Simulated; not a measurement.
# MgCdSe: what a guessed cell relaxes into

The task: take a trial cell of MgCdSe to zero force and stress.

Program: an electronic-structure code. Level of theory: DFT PBE, scalar-relativistic, plane waves, PAW. These are calculated values, not measurements.

### Step 1. Starting point

Symmetry: P-6m2, No. 187, hexagonal system. The conventional cell has a = 4.192 Å, b = 4.192 Å, c = 4.110 Å, α = 90.00°, β = 90.00°, γ = 120.00°. Around Mg (site symmetry -6m2) lie 6 Cd at 3.18 Å and 6 Se at 3.18 Å. Cd (site symmetry -6m2) is surrounded by 3 Se at 2.42 Å. Se (site symmetry -6m2) has 3 Cd at 2.42 Å and 6 Mg at 3.18 Å as nearest neighbours.

Structure file:

```cif
data_structure
_symmetry_space_group_name_H-M 'P 1'
_symmetry_Int_Tables_number 1
_cell_length_a 4.1923
_cell_length_b 4.1923
_cell_length_c 4.1102
_cell_angle_alpha 90.000
_cell_angle_beta 90.000
_cell_angle_gamma 120.000
_cell_volume 62.56
loop_
_atom_site_label
_atom_site_type_symbol
_atom_site_fract_x
_atom_site_fract_y
_atom_site_fract_z
_atom_site_occupancy
Mg1 Mg 0.66667 0.33333 0.00000 1
Cd1 Cd 0.33333 0.66667 0.50000 1
Se1 Se 0.00000 0.00000 0.50000 1
```

The cell is invented: species swapped into a database cell of CeNiAs (P-6m2, No. 187), with Mg on the Ce sites, Cd on the Ni sites and Se on the As sites. The dimensions are guesses.

### Step 2. The guess as it stands, on a coarse mesh

input.yaml reads:

```yaml
crystal:
  lattice:
    - [4.19226114, 0.0, 0.0]
    - [-2.09613057, 3.63060465, 0.0]
    - [0.0, 0.0, 4.11023516]
  atoms:
    - { symbol: Mg, position: [0.66666667, 0.33333333, 0.0] }
    - { symbol: Cd, position: [0.33333333, 0.66666667, 0.5] }
    - { symbol: Se, position: [0.0, 0.0, 0.5] }
basis:
  ecutwfc: 420
kpoints:
  mp_grid: { grid: [6, 6, 4] }
hamiltonian:
  xc: pbe
scf:
  occupations: { method: gaussian, width: 0.1 }
  lower_state_search: "off"
output:
  forces: true
  stress: true
  eigenvalues: true
```

On the command line:

```
dft run input.yaml --threads 1 --pin off --max-ram 2560MiB --backend cpu --events-out ev --progress --plain --runs-dir out
```

Log, shortened:

```text
[...]
SCF converged after 6 iterations
Free energy (F): -15646.565852 eV
[...]
E sigma→0 (E₀):  -15646.562772 eV
Entropy (-TS):   -0.006160 eV (-2.053 meV/atom)
Fermi energy:    11.609884 eV
[...]
--- Forces (eV/Å), atoms counted from 1 ---
  atom   1  Mg    -0.00000000     0.00000000     0.00000000
  atom   2  Cd    -0.00000000    -0.00000000     0.00000000
  atom   3  Se    -0.00000000    -0.00000000     0.00000000
[...]
--- Stress (GPa, compression-positive) ---
       24.593229       0.000000       0.000000
        0.000000      24.593229       0.000000
        0.000000       0.000000       4.567347
  P = ⅓ Tr σ = 17.9179 GPa (179.179 kbar)
--- Band table (eV; the first three rows and the last of 21) ---
[...]
```

Wall time 3.5 s (1 thread of Arm Neoverse V1, shared host); peak memory 0.34 GiB.

Read-out: pressure 17.9 GPa, largest force 0.00 eV/Å, gap on this mesh none (metal). A guess like this is first relaxed loosely on the coarse mesh.

### Step 3. Rough relaxation on the coarse mesh

input.yaml: that of step 2 with these lines changed.

```diff
@@ -22 +22,6 @@
   eigenvalues: true
+relax:
+  adjacent_minimum: "off"
+  f_tol: 0.04
+  max_steps: 70
+  cell: { stress_tol: 0.4 }
```

On the command line:

```
dft run input.yaml --threads 1 --pin off --max-ram 2560MiB --backend cpu --events-out ev --progress --plain --runs-dir out
```

Log:

```text
Warning: RAYON_NUM_THREADS=1 ignored (pool sized by the plan → 1); use --threads N
Engine: dft, aarch64-unknown-linux-gnu
Pseudopotentials: kind: paw
Pseudopotential: Mg, paw, valence charge 10, recommended cutoff 420 eV (normal), Mg.paw
Pseudopotential: Cd, paw, valence charge 20, recommended cutoff 420 eV (normal), Cd.paw
Pseudopotential: Se, paw, valence charge 16, recommended cutoff 420 eV (normal), Se.paw
Functional definition: PBE
  parameter kappa = 0.804
  parameter beta = 0.06672455060314922
  exchange = pbe_x(kappa = kappa, mu = beta*pi^2/3)
  correlation = pbe_c(beta = beta)
Crystal: 3 atoms, lattice volume = 62.560 Å³
Basis set: ecut = 420 eV, 1195 PW (Γ), exchange–correlation on 60×60×60 points (8 copies of the dense FFT grid, shifted against one another)
Bands: 28, of which v1, the nominal top of the filled ones, is band 23 counted from 1 (22 counted from 0)
Symmetry: 12 space group operations
Space group: P-6m2 (ITA 187), of the structure as read, at distance tolerance 4.0e-5 Å
k-points: 21 of 144 (time reversal used)
Non-local potential: Mg, projectors of the file, l = 0: 3, l = 1: 2, l = 2: 1
Non-local potential: Cd, projectors of the file, l = 0: 3, l = 1: 2, l = 2: 2, l = 3: 1
Non-local potential: Se, projectors of the file, l = 0: 2, l = 1: 2, l = 2: 3, l = 3: 1
PAW form: soft (Blöchl's): semilocal exchange-correlation on the pseudo side does not see the compensation charge
PAW one-centre angular grid: Mg, 110 points (default); XC on 64 Gauss nodes
PAW one-centre angular grid: Cd, 590 points (default); XC on 64 Gauss nodes
PAW one-centre angular grid: Se, 590 points (default); XC on 64 Gauss nodes
Initial density: superposition of atomic densities (neutral atoms: chi_scale 0, normalization atom), corrected by the library's trained network
Initial wavefunctions: pseudopotential atomic-orbital guess
Functional: x = pbe(κ = 0.804, μ = 0.2195149727645171), c = pbe(β = 0.06672455060314922)
SCF iter   1: F=—  HF=-15646.572006 eV  |F-HF|=—  |Δ(HF+E_count)|=         —  Δρ=3.53e-3  dr2=2.03e-2  ethr=1.77e-3  ⟨swp⟩=5.8  Hψ=2336  notcnv=0
preconditioner: auto → Resta (q_TF=auto, 2.592 Å⁻¹)  ε∞=4.3  [insulator: Δε(μ)=0.175 eV  Ē_g=11.639 eV  σ=0.100 eV  W_gap=0.77  n_scr=20 (ndim 8)  ℏωp=21.0 eV  f_vac=0.000  D(μ)=0.99/eV (n_scr^D=2)  ε∞_Penn≈4.3]
SCF iter   2: F=—  HF=-15646.568205 eV  |F-HF|=—  |Δ(HF+E_count)|=   3.80e-3  Δρ=2.08e-3  dr2=7.15e-3  ethr=4.41e-5  ⟨swp⟩=1.7  Hψ=774  notcnv=0
SCF iter   3: F=—  HF=-15646.565907 eV  |F-HF|=—  |Δ(HF+E_count)|=   2.30e-3  Δρ=5.10e-4  dr2=2.03e-4  ethr=1.55e-5  ⟨swp⟩=2.0  Hψ=682  notcnv=0  defer=1
SCF iter   4: F=—  HF=-15646.565860 eV  |F-HF|=—  |Δ(HF+E_count)|=   4.64e-5  Δρ=1.49e-4  dr2=1.38e-5  ethr=4.42e-7  ⟨swp⟩=2.1  Hψ=1009  notcnv=0  defer=1
SCF iter   5: F=—  HF=-15646.565852 eV  |F-HF|=—  |Δ(HF+E_count)|=   8.23e-6  Δρ=4.60e-5  dr2=9.41e-7  ethr=3.00e-8  ⟨swp⟩=2.0  Hψ=756  notcnv=0  defer=1
SCF iter   6: F=-15646.565852 eV  HF=-15646.565852 eV  |F-HF|=7.10e-9  |Δ(HF+E_count)|=   4.60e-8  Δρ=1.07e-5  dr2=5.13e-8  ethr=2.17e-10  ⟨swp⟩=7.5  Hψ=2629  notcnv=0
SCF 1 converged in 6 iterations: F = -15646.565852 eV  dr2 = 5.13e-8
relax step   1: F+E_penalty+E_count = -15646.56585207 eV  Δ(F+E_penalty+E_count) = +0.000e0 eV  max|allowed force component| = 2.390e-17 eV/Å  Δτ_max = 0.0000 Å  P = +17.918 GPa  Ω = 62.560 Å³  (6 SCF iters, dr2 threshold 1.00e-7 eV, accepted)
Crystal: 3 atoms, lattice volume = 69.296 Å³
Basis set: ecut = 420 eV, 1375 PW (Γ), exchange–correlation on 60×60×60 points (8 copies of the dense FFT grid, shifted against one another)
Initial density: handed on by an earlier stage of this run
Initial wavefunctions: those handed on with the density
iter 1 solved again at ethr=9.11e-5 eV; its pass at ethr=3.10e-3 eV (dr2=4.19e-2 eV) is discarded
SCF iter   1: F=—  HF=-15647.253193 eV  |F-HF|=—  |Δ(HF+E_count)|=         —  Δρ=5.13e-3  dr2=4.17e-2  ethr=9.11e-5  ⟨swp⟩=1.3  Hψ=3462  notcnv=0
preconditioner: auto → Resta (q_TF=auto, 2.548 Å⁻¹)  ε∞=4.2  [insulator: Δε(μ)=0.288 eV  Ē_g=11.170 eV  σ=0.100 eV  W_gap=0.94  n_scr=20 (ndim 8)  ℏωp=19.9 eV  f_vac=0.000  D(μ)=0.86/eV (n_scr^D=0)  ε∞_Penn≈4.2]
SCF iter   2: F=—  HF=-15647.241758 eV  |F-HF|=—  |Δ(HF+E_count)|=   1.14e-2  Δρ=2.49e-3  dr2=1.02e-2  ethr=9.07e-5  ⟨swp⟩=2.1  Hψ=755  notcnv=0
SCF iter   3: F=—  HF=-15647.238409 eV  |F-HF|=—  |Δ(HF+E_count)|=   3.35e-3  Δρ=7.60e-4  dr2=7.25e-4  ethr=2.23e-5  ⟨swp⟩=2.0  Hψ=757  notcnv=0
SCF iter   4: F=—  HF=-15647.238264 eV  |F-HF|=—  |Δ(HF+E_count)|=   1.46e-4  Δρ=3.43e-4  dr2=8.58e-5  ethr=1.58e-6  ⟨swp⟩=2.0  Hψ=1010  notcnv=0
SCF iter   5: F=—  HF=-15647.238252 eV  |F-HF|=—  |Δ(HF+E_count)|=   1.21e-5  Δρ=9.13e-5  dr2=6.94e-6  ethr=1.86e-7  ⟨swp⟩=2.0  Hψ=1032  notcnv=0
SCF iter   6: F=—  HF=-15647.238252 eV  |F-HF|=—  |Δ(HF+E_count)|=   4.47e-7  Δρ=2.55e-5  dr2=4.48e-7  ethr=1.51e-8  ⟨swp⟩=2.0  Hψ=971  notcnv=0
SCF iter   7: F=-15647.238252 eV  HF=-15647.238252 eV  |F-HF|=1.54e-8  |Δ(HF+E_count)|=   1.07e-7  Δρ=6.74e-6  dr2=4.18e-8  ethr=6.52e-10  ⟨swp⟩=6.1  Hψ=2654  notcnv=0
SCF 2 converged in 7 iterations: F = -15647.238252 eV  dr2 = 4.18e-8
relax step   2: F+E_penalty+E_count = -15647.23825212 eV  Δ(F+E_penalty+E_count) = -6.724e-1 eV  max|allowed force component| = 2.159e-17 eV/Å  Δτ_max = 0.0000 Å  P = +7.692 GPa  Ω = 69.296 Å³  energy of the carried Pulay correction = -1.295e-3 eV  (7 SCF iters, dr2 threshold 3.00e-7 eV, accepted)
Crystal: 3 atoms, lattice volume = 74.196 Å³
Basis set: ecut = 420 eV, 1471 PW (Γ), exchange–correlation on 60×60×60 points (8 copies of the dense FFT grid, shifted against one another)
iter 1 solved again at ethr=5.03e-5 eV; its pass at ethr=3.10e-3 eV (dr2=2.31e-2 eV) is discarded
SCF iter   1: F=—  HF=-15647.518548 eV  |F-HF|=—  |Δ(HF+E_count)|=         —  Δρ=3.69e-3  dr2=2.30e-2  ethr=5.03e-5  ⟨swp⟩=1.9  Hψ=3779  notcnv=0
preconditioner: auto → Resta (q_TF=auto, 2.519 Å⁻¹)  ε∞=4.2  [insulator: Δε(μ)=0.205 eV  Ē_g=10.722 eV  σ=0.100 eV  W_gap=0.85  n_scr=20 (ndim 8)  ℏωp=19.3 eV  f_vac=0.000  D(μ)=0.91/eV (n_scr^D=0)  ε∞_Penn≈4.2]
SCF iter   2: F=—  HF=-15647.512380 eV  |F-HF|=—  |Δ(HF+E_count)|=   6.17e-3  Δρ=1.92e-3  dr2=6.11e-3  ethr=5.00e-5  ⟨swp⟩=2.0  Hψ=672  notcnv=0
SCF iter   3: F=—  HF=-15647.510825 eV  |F-HF|=—  |Δ(HF+E_count)|=   1.56e-3  Δρ=7.25e-4  dr2=4.00e-4  ethr=1.33e-5  ⟨swp⟩=2.0  Hψ=1006  notcnv=0
SCF iter   4: F=—  HF=-15647.510800 eV  |F-HF|=—  |Δ(HF+E_count)|=   2.51e-5  Δρ=4.76e-4  dr2=1.41e-4  ethr=8.70e-7  ⟨swp⟩=2.0  Hψ=1043  notcnv=0
SCF iter   5: F=—  HF=-15647.510737 eV  |F-HF|=—  |Δ(HF+E_count)|=   6.33e-5  Δρ=1.11e-4  dr2=9.99e-6  ethr=3.05e-7  ⟨swp⟩=2.0  Hψ=1022  notcnv=0
SCF iter   6: F=—  HF=-15647.510737 eV  |F-HF|=—  |Δ(HF+E_count)|=   1.59e-7  Δρ=5.98e-5  dr2=2.93e-6  ethr=2.17e-8  ⟨swp⟩=2.0  Hψ=1070  notcnv=0
SCF iter   7: F=—  HF=-15647.510736 eV  |F-HF|=—  |Δ(HF+E_count)|=   6.25e-7  Δρ=2.36e-5  dr2=3.08e-7  ethr=6.38e-9  ⟨swp⟩=2.0  Hψ=1059  notcnv=0
SCF iter   8: F=-15647.510736 eV  HF=-15647.510736 eV  |F-HF|=3.63e-8  |Δ(HF+E_count)|=   1.04e-7  Δρ=8.51e-6  dr2=4.13e-8  ethr=6.52e-10  ⟨swp⟩=5.5  Hψ=2511  notcnv=0
SCF 3 converged in 8 iterations: F = -15647.510736 eV  dr2 = 4.13e-8
relax step   3: F+E_penalty+E_count = -15647.51073576 eV  Δ(F+E_penalty+E_count) = -2.725e-1 eV  max|allowed force component| = 2.219e-16 eV/Å  Δτ_max = 0.0000 Å  P = +1.980 GPa  Ω = 74.196 Å³  energy of the carried Pulay correction = -2.184e-3 eV  (8 SCF iters, dr2 threshold 3.00e-7 eV, accepted)
[... from here on, the SCF cycles and remarks between the steps are left out ...]
relax step   4: F+E_penalty+E_count = -15647.58837134 eV  Δ(F+E_penalty+E_count) = -7.764e-2 eV  max|allowed force component| = 2.814e-16 eV/Å  Δτ_max = 0.0000 Å  P = -0.140 GPa  Ω = 75.210 Å³  energy of the carried Pulay correction = -2.395e-3 eV  (6 SCF iters, dr2 threshold 3.00e-7 eV, accepted)
relax step   5: F+E_penalty+E_count = -15647.63999159 eV  Δ(F+E_penalty+E_count) = -5.162e-2 eV  max|allowed force component| = 2.698e-16 eV/Å  Δτ_max = 0.0000 Å  P = -1.169 GPa  Ω = 73.830 Å³  energy of the carried Pulay correction = -2.210e-3 eV  (6 SCF iters, dr2 threshold 3.00e-7 eV, accepted)
relax step   6: F+E_penalty+E_count = -15647.64484012 eV  Δ(F+E_penalty+E_count) = -4.849e-3 eV  max|allowed force component| = 1.357e-16 eV/Å  Δτ_max = 0.0000 Å  P = -0.875 GPa  Ω = 71.409 Å³  energy of the carried Pulay correction = -1.825e-3 eV  (6 SCF iters, dr2 threshold 3.00e-7 eV, accepted)
relax step   7: F+E_penalty+E_count = -15647.65269401 eV  Δ(F+E_penalty+E_count) = -7.854e-3 eV  max|allowed force component| = 1.542e-16 eV/Å  Δτ_max = 0.0000 Å  P = -0.473 GPa  Ω = 71.741 Å³  energy of the carried Pulay correction = -1.867e-3 eV  (5 SCF iters, dr2 threshold 3.00e-7 eV, accepted)
relax step   8: F+E_penalty+E_count = -15647.65392049 eV  Δ(F+E_penalty+E_count) = -1.226e-3 eV  max|allowed force component| = 1.604e-16 eV/Å  Δτ_max = 0.0000 Å  P = +0.083 GPa  Ω = 70.856 Å³  energy of the carried Pulay correction = -1.714e-3 eV  (6 SCF iters, dr2 threshold 3.00e-7 eV, accepted)
relax step   9: F+E_penalty+E_count = -15647.66346793 eV  Δ(F+E_penalty+E_count) = -9.547e-3 eV  max|allowed force component| = 1.604e-16 eV/Å  Δτ_max = 0.0000 Å  P = +0.383 GPa  Ω = 70.856 Å³  stress off target by 5.65e-1 GPa  SCF on the basis re-selected at this cell (its energy is not comparable with the rows above)  (6 SCF iters)
relax step  10: F+E_penalty+E_count = -15647.66427624 eV  Δ(F+E_penalty+E_count) = -8.083e-4 eV  max|allowed force component| = 1.542e-16 eV/Å  Δτ_max = 0.0000 Å  P = +0.043 GPa  Ω = 71.265 Å³  energy of the carried Pulay correction = -6.874e-5 eV  (5 SCF iters, dr2 threshold 3.00e-7 eV, accepted)
iter 1 solved again at ethr=5.58e-8 eV; its pass at ethr=3.10e-3 eV (dr2=2.57e-5 eV) is discarded
SCF iter   1: F=—  HF=-15647.664215 eV  |F-HF|=—  |Δ(HF+E_count)|=         —  Δρ=1.14e-4  dr2=3.24e-7  ethr=5.58e-8  ⟨swp⟩=3.1  Hψ=3756  notcnv=0
preconditioner: auto → Kerker (q_TF=auto, 2.536 Å⁻¹)  [metal: Δε(μ)=0.085 eV  Ē_g=10.624 eV  σ=0.100 eV  W_gap=0.41  n_scr=20 (ndim 8)  ℏωp=19.7 eV  f_vac=0.000  D(μ)=0.73/eV (n_scr^D=0)]
SCF iter   2: F=—  HF=-15647.664313 eV  |F-HF|=—  |Δ(HF+E_count)|=   9.78e-5  Δρ=5.81e-5  dr2=1.14e-7  ethr=7.05e-10  ⟨swp⟩=2.5  Hψ=947  notcnv=0
SCF iter   3: F=—  HF=-15647.664334 eV  |F-HF|=—  |Δ(HF+E_count)|=   2.13e-5  Δρ=4.06e-6  dr2=1.81e-8  ethr=2.48e-10  ⟨swp⟩=2.0  Hψ=649  notcnv=0
SCF iter   4: F=—  HF=-15647.664334 eV  |F-HF|=—  |Δ(HF+E_count)|=   8.19e-9  Δρ=2.91e-6  dr2=5.05e-9  ethr=3.94e-11  ⟨swp⟩=2.2  Hψ=919  notcnv=0
SCF iter   5: F=-15647.664334 eV  HF=-15647.664334 eV  |F-HF|=3.51e-10  |Δ(HF+E_count)|=   3.54e-8  Δρ=5.99e-7  dr2=3.39e-10  ethr=4.17e-12  ⟨swp⟩=4.0  Hψ=2004  notcnv=0
SCF 11 converged in 5 iterations: F = -15647.664334 eV  dr2 = 3.39e-10
relax step  11: F+E_penalty+E_count = -15647.66433399 eV  Δ(F+E_penalty+E_count) = -5.775e-5 eV  max|allowed force component| = 1.295e-16 eV/Å  Δτ_max = 0.0000 Å  P = +0.042 GPa  Ω = 71.265 Å³  stress off target by 6.21e-2 GPa  SCF on the basis re-selected at this cell (its energy is not comparable with the rows above)  (5 SCF iters)
basis re-selected at this cell: Δ(F+E_penalty+E_count) = -5.775e-5 eV, ΔP = -0.001 GPa vs the last step (what re-selecting the basis moved, of the pressure what is left beyond the Pulay correction that the steps carried, after the strain that the cell walked since its last selection, with what the two solves' SCF thresholds leave and, on support functions, any second-order correction that the steps lacked; it is no measure of the basis error at this ecutwfc). This SCF's stress stands 6.21e-2 GPa from its target on what of the cell is left free (relax.cell.stress_tol is 4.00e-1 GPa) and its largest allowed force component is 1.30e-16 eV/Å (relax.f_tol is 4.00e-2 eV/Å): within both
SCF converged after 5 iterations
Free energy (F): -15647.664334 eV
Harris-Foulkes:  -15647.664334 eV  (|F-HF|=3.51e-10)
Internal energy: -15647.660689 eV  (E = F + TS)
E sigma→0 (E₀):  -15647.662511 eV
Entropy (-TS):   -0.003645 eV (-1.215 meV/atom)
Fermi energy:    9.461764 eV
--- Per-component energies (eV) ---
  E_band       = -1197.898245
  E_kinetic    = 697.432923
  E_local      = -7434.624190  (includes V_loc(G=0)·N_el)
  E_nonlocal   = -467.096456
  E_hartree    = 3356.616334
  E_xc         = -309.402186
  E_vxc        = -356.525267  (∫ρ·V_xc dr)
  E_paw        = -6287.104096  (= ΣΔE_a)
  E_vpaw       = -350.316585  (= ΣTr[D̂ρ^β])
  E_aug_tail   = -0.000592  (compensation charges beyond the density's cutoff)
  E_ewald      = -5203.482426
  E_smearing   = -0.003645  (= −TS)
  E_closure    = 0.000000  (closes the sum)
  Σ components = -15647.664334   (vs F -15647.664334, Δ=0.00e0)
--- Forces (eV/Å), atoms counted from 1 ---
  atom   1  Mg     0.00000000     0.00000000     0.00000000
  atom   2  Cd    -0.00000000    -0.00000000     0.00000000
  atom   3  Se     0.00000000     0.00000000     0.00000000
  max |Σ_I F_I| component: 7.40e-17 eV/Å
--- Stress (GPa, compression-positive) ---
        0.062140       0.000000       0.000000
        0.000000       0.062140       0.000000
        0.000000       0.000000       0.002222
  P = ⅓ Tr σ = 0.0422 GPa (0.422 kbar)
--- Band table (eV; the first three rows and the last of 21) ---
  k-point 0: bands = ["-93.6528", "-67.7674", "-54.7060", "-54.7052", "-54.7052", "-38.6684", "-38.6684", "-38.5185", "-38.5185", "-38.4709", "-34.5234", "-34.5234", "-34.5200", "-4.3370", "0.1744", "0.1744", "0.3607", "0.5478", "0.5478", "5.3023", "6.4899", "6.4899", "8.3191", "10.4503", "10.4503", "11.6376", "14.0711", "16.2169"]
  k-point 1: bands = ["-93.6527", "-67.7673", "-54.7072", "-54.7051", "-54.7051", "-38.6684", "-38.6684", "-38.5187", "-38.5187", "-38.4704", "-34.5233", "-34.5233", "-34.5218", "-4.0906", "0.1979", "0.1979", "0.4690", "0.4690", "0.5684", "5.0836", "6.7917", "6.7917", "7.1639", "11.1669", "11.1669", "12.3249", "12.6487", "15.5040"]
  k-point 2: bands = ["-93.6527", "-67.7673", "-54.7084", "-54.7050", "-54.7050", "-38.6684", "-38.6684", "-38.5188", "-38.5188", "-38.4698", "-34.5236", "-34.5231", "-34.5231", "-3.8113", "0.2214", "0.2214", "0.3933", "0.3933", "0.8148", "4.1457", "7.1498", "7.1498", "7.8025", "10.2968", "12.6239", "12.6239", "13.5593", "13.5593"]
  k-point 20: bands = ["-93.6527", "-67.7672", "-54.7084", "-54.7051", "-54.7051", "-38.6684", "-38.6684", "-38.5188", "-38.5188", "-38.4698", "-34.5236", "-34.5232", "-34.5232", "-3.5781", "0.3155", "0.3478", "0.3658", "0.5069", "0.6699", "4.7318", "5.0396", "5.6072", "8.3023", "9.1588", "12.0192", "12.4771", "13.6502", "15.1799"]
--- Relaxed structure (9 steps of the walk, 9 accepted, 2 SCFs on fresh bases) ---
  F+E_penalty+E_count = -15647.66433399 eV   max|allowed force component| = 1.295e-16 eV/Å   (the final SCF, on the basis selected at the relaxed cell)
  cell:  # Å, volume = 71.2648 Å³
    - [4.7816924354621095, 3.25419927217775e-33, 0.0]
    - [-2.3908462177310548, 4.14106712219407, 0.0]
    - [0.0, 0.0, 3.5989948788948336]
  atoms:
    - { symbol: Mg, position: [0.6666666666666666, 0.3333333333333333, 0.0] }
    - { symbol: Cd, position: [0.3333333333333333, 0.6666666666666666, 0.5] }
    - { symbol: Se, position: [1.160084899488335e-34, 1.0078946205503971e-33, 0.5] }
```

Wall time 51 s (1 thread of Arm Neoverse V1, shared host); peak memory 0.37 GiB.

The steps of the relaxation:

| step | E - E(step 1) (eV/cell) | largest force component (eV/Å) | pressure (GPa) | volume (Å³) |
| --- | --- | --- | --- | --- |
| 1 | 0.0000 | 0.0000 | 17.92 | 62.56 |
| 2 | -0.6724 | 0.0000 | 7.69 | 69.30 |
| 3 | -0.9449 | 0.0000 | 1.98 | 74.20 |
| 4 | -1.0225 | 0.0000 | -0.14 | 75.21 |
| 5 | -1.0741 | 0.0000 | -1.17 | 73.83 |
| 6 | -1.0790 | 0.0000 | -0.88 | 71.41 |
| 7 | -1.0868 | 0.0000 | -0.47 | 71.74 |
| 8 | -1.0881 | 0.0000 | 0.08 | 70.86 |
| 9 | -1.0976 | 0.0000 | 0.38 | 70.86 |
| 10 | -1.0984 | 0.0000 | 0.04 | 71.26 |
| 11 | -1.0985 | 0.0000 | 0.04 | 71.26 |

Step 1 is the start. Steps 9, 11 each repeat the geometry before them on a plane-wave basis chosen anew, so the energy can jump there without any move.

|  | before | after | change |
| --- | --- | --- | --- |
| a (Å) | 4.192 | 4.782 | +14.1 % |
| b (Å) | 4.192 | 4.782 | +14.1 % |
| c (Å) | 4.110 | 3.599 | -12.4 % |
| volume (Å³/atom) | 20.85 | 23.75 | +13.9 % |
| shortest distance (Å) | 2.420 | 2.761 | +14.1 % |
| space group (0.01 Å) | P-6m2 | P-6m2 | same |

Forces and stress were held to the start's 12 operations: a distortion of lower symmetry was not tested.

(Continued in part 2 of 2.)
